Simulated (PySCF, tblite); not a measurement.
**C₄H₆GeN₂O: geometry, infrared bands and NMR shifts**

What infrared bands and NMR shifts should C₄H₆GeN₂O (`C=[C](C=O)[Ge@H]([NH2])[C]#N`) show?

Computed with tblite 0.8.0 and PySCF 2.14.0, with density-fitted response routines of our own, on a single molecule in the gas phase. Atoms are numbered from 0 throughout.

### Step 1. The starting structure

14 atoms, charge 0, multiplicity 1; geometry from: force field or distance geometry start.

Bonds of the start (Å): C0–C1 1.31, C1–C2 1.45, C2–O3 1.25, C1–Ge4 1.92, Ge4–N5 1.83, Ge4–C6 1.89, C6–N7 1.16, C0–H8 1.07, C0–H9 1.09, C2–H10 1.09, Ge4–H11 1.56, N5–H12 1.02, N5–H13 1.02.

### Step 2. Geometry optimisation with GFN2-xTB

Job settings and geometry (Å):

```
{"job": {"kind": "relax", "xc": "GFN2-xTB", "basis": "xTB"}, "charge": 0, "multiplicity": 1}
C     -1.712000     0.028200    -1.247500
C     -0.906100    -0.244900    -0.249200
C     -1.327500    -1.057900     0.871400
O     -0.508500    -1.279700     1.790800
Ge     0.889700     0.422200    -0.245400
N      2.067200    -0.619800     0.698400
C      0.851800     2.227500     0.315300
N      0.839900     3.333300     0.657500
H     -1.314200     0.636100    -2.036300
H     -2.741200    -0.329700    -1.272900
H     -2.317400    -1.488900     0.986700
H      1.337600     0.412800    -1.737000
H      3.064100    -0.461100     0.539000
H      1.775800    -1.578600     0.907000
```

Command:

```bash
$ OMP_NUM_THREADS=1 python probes_run.py task.json out
```

The driver reads the jobs from task.json and runs them one after another.

Log:

```text
step      E/eV     max force
  0    -634.84036    3.642
  1    -634.83556    6.099
  2    -635.00915    2.727
  3    -635.00944    3.029
  4    -635.08370    0.588
  5    -635.09686    0.391
  6    -635.11524    0.594
  7    -635.12866    0.620
  8    -635.13595    0.234
  9    -635.14137    0.319
 10    -635.14623    0.329
 11    -635.15081    0.209
 12    -635.15498    0.185
 13    -635.15842    0.166
 14    -635.16140    0.181
 15    -635.16413    0.191
 16    -635.16664    0.143
 17    -635.16871    0.128
 18    -635.17025    0.106
 19    -635.17153    0.108
 20    -635.17279    0.110
 21    -635.17397    0.111
 22    -635.17491    0.105
 23    -635.17561    0.076
 24    -635.17621    0.077
 25    -635.17675    0.069
 26    -635.17728    0.071
 27    -635.17790    0.069
 28    -635.17870    0.088
 29    -635.17972    0.112
 30    -635.18084    0.094
 31    -635.18180    0.067
 32    -635.18258    0.077
 33    -635.18364    0.129
 34    -635.18519    0.280
 35    -635.18746    0.391
 36    -635.19173    0.284
 37    -635.20258    0.515
 38    -635.09503    2.565
 39    -635.20936    0.267
 40    -635.21317    0.256
 41    -635.16702    1.799
 42    -635.22715    0.339
 43    -635.23492    0.285
 44    -635.20787    1.199
 45    -635.24327    0.228
 46    -635.24621    0.159
 47    -635.24884    0.104
 48    -635.24989    0.096
 49    -635.25310    0.201
 50    -635.25421    0.173
 51    -635.25569    0.075
 52    -635.25649    0.070
 53    -635.25738    0.105
 54    -635.25808    0.123
 55    -635.25882    0.084
 56    -635.25951    0.075
 57    -635.26021    0.073
 58    -635.26090    0.081
 59    -635.26145    0.062
 60    -635.26180    0.072
 61    -635.26212    0.071
 62    -635.26258    0.108
 63    -635.26336    0.152
 64    -635.26463    0.171
 65    -635.26628    0.127
 66    -635.26808    0.109
 67    -635.26959    0.130
 68    -635.27072    0.130
 69    -635.27136    0.225
 70    -635.27227    0.093
 71    -635.27315    0.068
 72    -635.27382    0.066
 73    -635.27420    0.033
 74    -635.27440    0.034
 75    -635.27460    0.052
 76    -635.27490    0.080
 77    -635.27533    0.080
 78    -635.27578    0.054
 79    -635.27613    0.050
 80    -635.27645    0.080
 81    -635.27687    0.122
 82    -635.27754    0.142
 83    -635.27846    0.122
 84    -635.27954    0.139
 85    -635.28071    0.096
 86    -635.28187    0.139
 87    -635.28265    0.068
 88    -635.28328    0.059
 89    -635.28387    0.070
 90    -635.28445    0.146
 91    -635.28527    0.128
 92    -635.28636    0.095
 93    -635.28728    0.072
 94    -635.28783    0.047
 95    -635.28820    0.074
 96    -635.28856    0.086
 97    -635.28911    0.099
 98    -635.28990    0.114
 99    -635.29076    0.115
100    -635.29160    0.145
101    -635.29221    0.086
102    -635.29289    0.092
103    -635.29359    0.102
104    -635.29462    0.125
105    -635.29577    0.158
106    -635.29741    0.161
107    -635.29897    0.298
108    -635.30041    0.085
109    -635.30171    0.062
110    -635.30251    0.068
111    -635.30301    0.094
112    -635.30390    0.064
113    -635.30493    0.130
114    -635.30622    0.147
115    -635.30743    0.123
116    -635.30842    0.107
117    -635.30938    0.074
118    -635.31000    0.090
119    -635.31030    0.054
120    -635.31047    0.034
121    -635.31056    0.034
122    -635.31066    0.063
123    -635.31077    0.031
124    -635.31087    0.020
125    -635.31092    0.020
126    -635.31096    0.023
127    -635.31100    0.023
128    -635.31104    0.025
129    -635.31108    0.021
130    -635.31112    0.030
131    -635.31115    0.020
132    -635.31119    0.020
133    -635.31123    0.021
134    -635.31126    0.015
135    -635.31129    0.018
136    -635.31131    0.012
137    -635.31132    0.008
```

Hardware: 1 thread of Arm Neoverse N1, shared host.

Relaxation path: (not every step is listed) (the energy doesn't fall at every step)

| step | energy from step 0 (eV) | largest force (eV/Å) |
| --- | --- | --- |
| 0 | 0.0000 | 3.6424 |
| 1 | 0.0048 | 6.0992 |
| 2 | -0.1688 | 2.7270 |
| 3 | -0.1691 | 3.0288 |
| 4 | -0.2433 | 0.5884 |
| 5 | -0.2565 | 0.3914 |
| 6 | -0.2749 | 0.5938 |
| 7 | -0.2883 | 0.6202 |
| 8 | -0.2956 | 0.2342 |
| 20 | -0.3324 | 0.1097 |
| 32 | -0.3422 | 0.0774 |
| 44 | -0.3675 | 1.1989 |
| 56 | -0.4191 | 0.0751 |
| 68 | -0.4304 | 0.1299 |
| 80 | -0.4361 | 0.0799 |
| 92 | -0.4460 | 0.0953 |
| 104 | -0.4543 | 0.1249 |
| 116 | -0.4681 | 0.1073 |
| 128 | -0.4707 | 0.0251 |
| 132 | -0.4708 | 0.0202 |
| 133 | -0.4709 | 0.0206 |
| 134 | -0.4709 | 0.0148 |
| 135 | -0.4709 | 0.0185 |
| 136 | -0.4710 | 0.0117 |
| 137 | -0.4710 | 0.0081 |

Distances of close pairs at the start and the end, largest changes first:

| bond | before (Å) | after (Å) | change (Å) |
| --- | --- | --- | --- |
| C1–Ge4 | 1.916 | 1.978 | +0.062 |
| Ge4–H11 | 1.557 | 1.508 | -0.049 |
| Ge4–C6 | 1.891 | 1.938 | +0.048 |
| C2–O3 | 1.251 | 1.208 | -0.043 |
| Ge4–N5 | 1.834 | 1.804 | -0.029 |
| C2–H10 | 1.086 | 1.105 | +0.019 |
| C0–C1 | 1.312 | 1.329 | +0.018 |
| C6–N7 | 1.158 | 1.144 | -0.013 |

The final coordinates are the input of the step that follows.

### Step 3. Vibrational analysis with GFN2-xTB

Job settings and geometry (Å):

```
{"job": {"kind": "ir", "xc": "GFN2-xTB", "basis": "xTB"}, "charge": 0, "multiplicity": 1}
C     -1.727081    -0.333099    -1.432737
C     -0.930007    -0.235541    -0.373271
C     -1.342614    -0.644174     0.963464
O     -0.585193    -0.554359     1.899706
Ge     0.924042     0.452104    -0.326636
N      2.044919    -0.863310     0.192138
C      0.922994     2.040121     0.785031
N      0.928832     2.981758     1.434935
H     -1.399161    -0.027305    -2.413445
H     -2.732396    -0.723885    -1.356434
H     -2.367183    -1.040330     1.083241
H      1.370419     0.900433    -1.695653
H      3.036580    -0.682488     0.119139
H      1.855173    -1.270398     1.098357
```

Log:

```text
mode    cm-1     km/mol
  1      42.8      1.41
  2      67.1      2.80
  3     120.4      4.90
  4     127.2      1.04
  5     139.2      9.39
  6     159.7     20.61
  7     217.6     37.64
  8     263.7      7.03
  9     301.8      6.81
 10     321.5      4.67
 11     391.6     13.97
 12     442.5     23.27
 13     491.8     14.36
 14     542.6    213.56
 15     585.2     46.91
 16     606.1      4.74
 17     648.1     82.14
 18     671.4     61.09
 19     686.1    120.24
 20     808.9    118.75
 21     921.6     15.40
 22     937.1     14.99
 23     937.3     24.70
 24    1187.6     37.87
 25    1321.9     18.03
 26    1395.5     17.70
 27    1473.5     42.07
 28    1654.1     74.12
 29    1719.8    202.53
 30    1948.3    340.41
 31    2336.6     45.26
 32    2786.3    149.13
 33    3054.2     24.62
 34    3100.5     14.82
 35    3413.1      5.76
 36    3440.9      0.83
```

The strongest bands and the atoms that carry them (share of the mass-weighted mode):

| cm⁻¹ | km/mol | atoms |
| --- | --- | --- |
| 543 | 213.6 | N5 42 %, H13 28 %, H12 17 % |
| 648 | 82.1 | H11 37 %, O3 11 % |
| 686 | 120.2 | N5 31 %, H12 29 %, H11 24 % |
| 809 | 118.8 | H13 39 %, H12 28 %, H11 19 %, N5 12 % |
| 1654 | 74.1 | C1 51 %, C0 41 % |
| 1720 | 202.5 | C2 57 %, O3 40 % |
| 1948 | 340.4 | H11 99 % |
| 2786 | 149.1 | H10 94 % |

### Step 4. Nuclear shieldings: PBE0/pcSseg-1

Same as in step 3 but for these lines:

```diff
@@ -1,2 +1,2 @@
-{"job": {"kind": "ir", "xc": "GFN2-xTB", "basis": "xTB"}, "charge": 0, "multiplicity": 1}
+{"job": {"kind": "nmr", "xc": "PBE0", "basis": "pcSseg-1"}, "charge": 0, "multiplicity": 1}
 C     -1.727081    -0.333099    -1.432737
```

Level: GIAO PBE0/pcSseg-1 NMR shielding, non-relativistic, gas phase.

Log:

```text
coarse grid: 58392 points
cycle   1  E = -2416.6190379799  dE =  4.377e-01  |g| = 1.228e+00  |ddm| = 3.753e+00
cycle   2  E = -2416.0593744174  dE =  5.597e-01  |g| = 2.040e+00  |ddm| = 2.751e+00
cycle   3  E = -2416.7871218442  dE = -7.277e-01  |g| = 4.449e-01  |ddm| = 2.318e+00
cycle   4  E = -2416.8231804032  dE = -3.606e-02  |g| = 1.020e-01  |ddm| = 3.721e-01
cycle   5  E = -2416.8244054251  dE = -1.225e-03  |g| = 4.653e-02  |ddm| = 8.433e-02
cycle   6  E = -2416.8248293958  dE = -4.240e-04  |g| = 1.401e-02  |ddm| = 3.677e-02
cycle   7  E = -2416.8248642190  dE = -3.482e-05  |g| = 5.730e-03  |ddm| = 1.251e-02
cycle   8  E = -2416.8248708803  dE = -6.661e-06  |g| = 1.081e-03  |ddm| = 5.213e-03
final grid: 123296 points
cycle   9  E = -2416.8248590951  dE =  2.437e-07  |g| = 1.632e-03  |ddm| = 2.901e-03
cycle  10  E = -2416.8248577610  dE =  1.334e-06  |g| = 3.059e-03  |ddm| = 3.653e-03
cycle  11  E = -2416.8248596047  dE = -1.844e-06  |g| = 3.723e-04  |ddm| = 2.494e-03
cycle  12  E = -2416.8248596308  dE = -2.606e-08  |g| = 6.686e-05  |ddm| = 2.688e-04
cycle  13  E = -2416.8248596317  dE = -9.300e-10  |g| = 1.960e-05  |ddm| = 5.189e-05
converged SCF energy = -2416.8248596317

GIAO shielding tensors (ppm)
atom      isotropic    diamagn.    paramagn.     s11        s22        s33       span
  0 C       35.251     253.085    -217.835    -91.678     29.398    168.033    259.711
  1 C       26.932     269.158    -242.227    -65.062     17.642    128.217    193.279
  2 C      -14.896     244.911    -259.807    -98.302    -31.441     85.054    183.356
  3 O     -358.047     402.765    -760.812   -975.931   -422.829    324.620   1300.551
  4 Ge    1430.184    2754.275   -1324.091   1340.109   1378.639   1571.805    231.696
  5 N      254.258     318.067     -63.809    227.701    259.763    275.308     47.607
  6 C       62.766     264.183    -201.417    -51.860    -51.047    291.203    343.063
  7 N      -84.430     338.234    -422.664   -278.853   -272.764    298.328    577.181
  8 H       24.627      30.890      -6.263     20.180     23.881     29.821      9.641
  9 H       24.680      30.033      -5.354     20.917     24.743     28.379      7.462
 10 H       21.861      28.854      -6.993     20.796     20.986     23.801      3.006
 11 H       26.957      28.234      -1.277     21.187     21.526     38.159     16.972
 12 H       31.120      28.968       2.152     23.213     26.305     43.841     20.628
 13 H       30.731      31.560      -0.829     21.972     27.479     42.742     20.770
```

Run time: 70 s. Hardware: 1 thread of Arm Neoverse N1, shared host; peak memory 0.98 GiB.

Shifts follow as δ = σ(reference) − σ, with reference shieldings (ppm) from runs at the same level and on the same kind of geometry: ¹H TMS 31.72, ¹³C TMS 186.9, ¹⁵N NH3 267.7, ¹⁷O H2O 336.1, ⁷³Ge GeMe4 1331. The references are single molecules in the gas phase, so shifts against H2O, NH3, PH3, H3PO4 or CFCl3 are not on the usual liquid scales and can be off by tens of ppm. Atoms listed in one row are averaged.

| atoms | environment | σ (ppm) | δ (ppm) |
| --- | --- | --- | --- |
| C2 | aldehyde carbonyl carbon | -14.9 | 201.8 |
| C1 | α carbon of a C=C–C=O unit | 26.9 | 160.0 |
| C0 | β carbon of a C=C–C=O unit | 35.3 | 151.7 |
| C6 | nitrile carbon | 62.8 | 124.2 |
| H10 | hydrogen on an aldehyde carbonyl carbon | 21.86 | 9.86 |
| H8 | hydrogen on a β carbon of a C=C–C=O unit | 24.63 | 7.09 |
| H9 | hydrogen on a β carbon of a C=C–C=O unit | 24.68 | 7.04 |
| H11 | hydrogen on a germanium bonded to 2 C, N | 26.96 | 4.76 |
| H12, H13 | hydrogen on a nitrogen bonded to Ge | 30.93 | 0.79 |
| O3 | aldehyde oxygen | -358.0 | 694.1 |
| Ge4 | germanium bonded to 2 C, N, H | 1430 | -99 |
| N7 | nitrile nitrogen | -84.4 | 352.2 |
| N5 | nitrogen bonded to Ge, 2 H | 254.3 | 13.5 |

Charges from the same density, by scheme (e):

| atoms | Mulliken | IAO | Hirshfeld | ESP fit |
| --- | --- | --- | --- | --- |
| C0 | -0.02 | -0.23 | -0.04 | -0.37 |
| C1 | -0.69 | -0.27 | -0.09 | -0.19 |
| C2 | 0.38 | 0.25 | 0.12 | 0.50 |
| O3 | -0.37 | -0.39 | -0.20 | -0.44 |
| Ge4 | 1.04 | 0.91 | 0.44 | 0.67 |
| N5 | -0.66 | -0.79 | -0.32 | -0.96 |
| C6 | -0.20 | -0.15 | -0.05 | 0.08 |
| N7 | -0.24 | -0.21 | -0.21 | -0.37 |

Mayer bond orders: C0–C1 1.92, C1–C2 0.98, C2–O3 1.92, C1–Ge4 0.76, Ge4–N5 1.03, Ge4–C6 0.73, C6–N7 2.97.

The fields below are evaluated on a grid from the run's orbitals.

Frontier orbitals at PBE0/pcSseg-1, with the share of their density that lies nearest to each atom:

| orbital | energy (eV) | lies on |
| --- | --- | --- |
| HOMO | -7.92 | N5 68 %; H12, H13 about 8 % each |
| LUMO | -2.44 | C0, C2 about 24 % each; O3 20 %; C1 14 % |

ELF in a plane through or near 9 of the atoms.

Ten even steps from '0' (0.00) to '9' (1.00):
```
0000000000000000000000000000
0000000000000000000000000000
0000000000000122000000000000
0000000000003676200000000000
0000000000037998205982000000
0000000000158647459997000000
0000000000058868369997000000
0000000000015654438860000000
0000000011100016882000000000
0000000123311575343279970000
0000000123154385567699993000
0000000012257167573299993000
0000000003221232255467750000
0000000016888620189961000000
0000000059999940299992000000
0000000059999940099981000000
0000000005999510002200000000
0000000000111000000000000000
0000000000000000000000000000
0000000000000000000000000000
```
The map spans 11.4 Å across and 9.5 Å up, centred on the molecule. Atoms in the plane (x, y in Å): C0 (2.1, -0.9), C1 (1.0, -0.1), C2 (1.1, 1.4), O3 (0.1, 2.1), Ge4 (-0.9, -0.6), H8 (2.0, -1.9), H9 (3.1, -0.5), H10 (2.1, 1.8), H11 (-1.0, -2.1).

On the surface of density 0.002 e/bohr³ the electrostatic potential runs from -1.92 V near N7 to 1.62 V near H12.

### Step 5. What came out

| quantity | value |
| --- | --- |
| strongest single infrared mode (GFN2-xTB) | 1948 cm⁻¹, 340 km/mol |
| zero-point energy (GFN2-xTB) | 56.1 kcal/mol |
| ¹³C shifts against TMS (PBE0/pcSseg-1) | 201.8, 160.0, 151.7, 124.2 ppm |
| ¹H shifts against TMS (PBE0/pcSseg-1, means over atoms taken as alike) | 9.86, 7.09, 7.04, 4.76, 0.79 ppm |
| ¹⁷O shifts against H2O (PBE0/pcSseg-1) | 694.1 ppm |
| ⁷³Ge shifts against GeMe4 (PBE0/pcSseg-1) | -99 ppm |
| ¹⁵N shifts against NH3 (PBE0/pcSseg-1) | 352.2, 13.5 ppm |
| surface potential, least and greatest | -1.92 V and 1.62 V |

In words: Relaxing lowered the energy by 0.471 eV in 137 steps; the close pair that moved most is C1–Ge4, from 1.916 to 1.978 Å. All 36 modes are real, so the xTB geometry is a minimum. The strongest single mode, at 1948 cm⁻¹, moves mainly H11. Unscaled tight-binding wavenumbers are off by several per cent, some by more. Its intensities can rank the bands wrongly. The most deshielded carbon is C2 (aldehyde carbonyl carbon), at 201.8 ppm: low-lying n→π* states of the double bond to the heteroatom give a large paramagnetic term (-260 ppm). The most deshielded hydrogen is H10 (hydrogen on an aldehyde carbonyl carbon), at 9.86 ppm: deshielded by the polar, anisotropic C=O bond. At PBE0/pcSseg-1: Shielding is most anisotropic at O3 (span 1301 ppm, paramagnetic term -761 ppm). By nearest atom (PBE0/pcSseg-1), the HOMO sits on N5 68 %; H12, H13 about 8 % each and the LUMO on C0, C2 about 24 % each; O3 20 %. Spin-orbit coupling is left out, which matters for shieldings and couplings at and beside the heavy atoms.
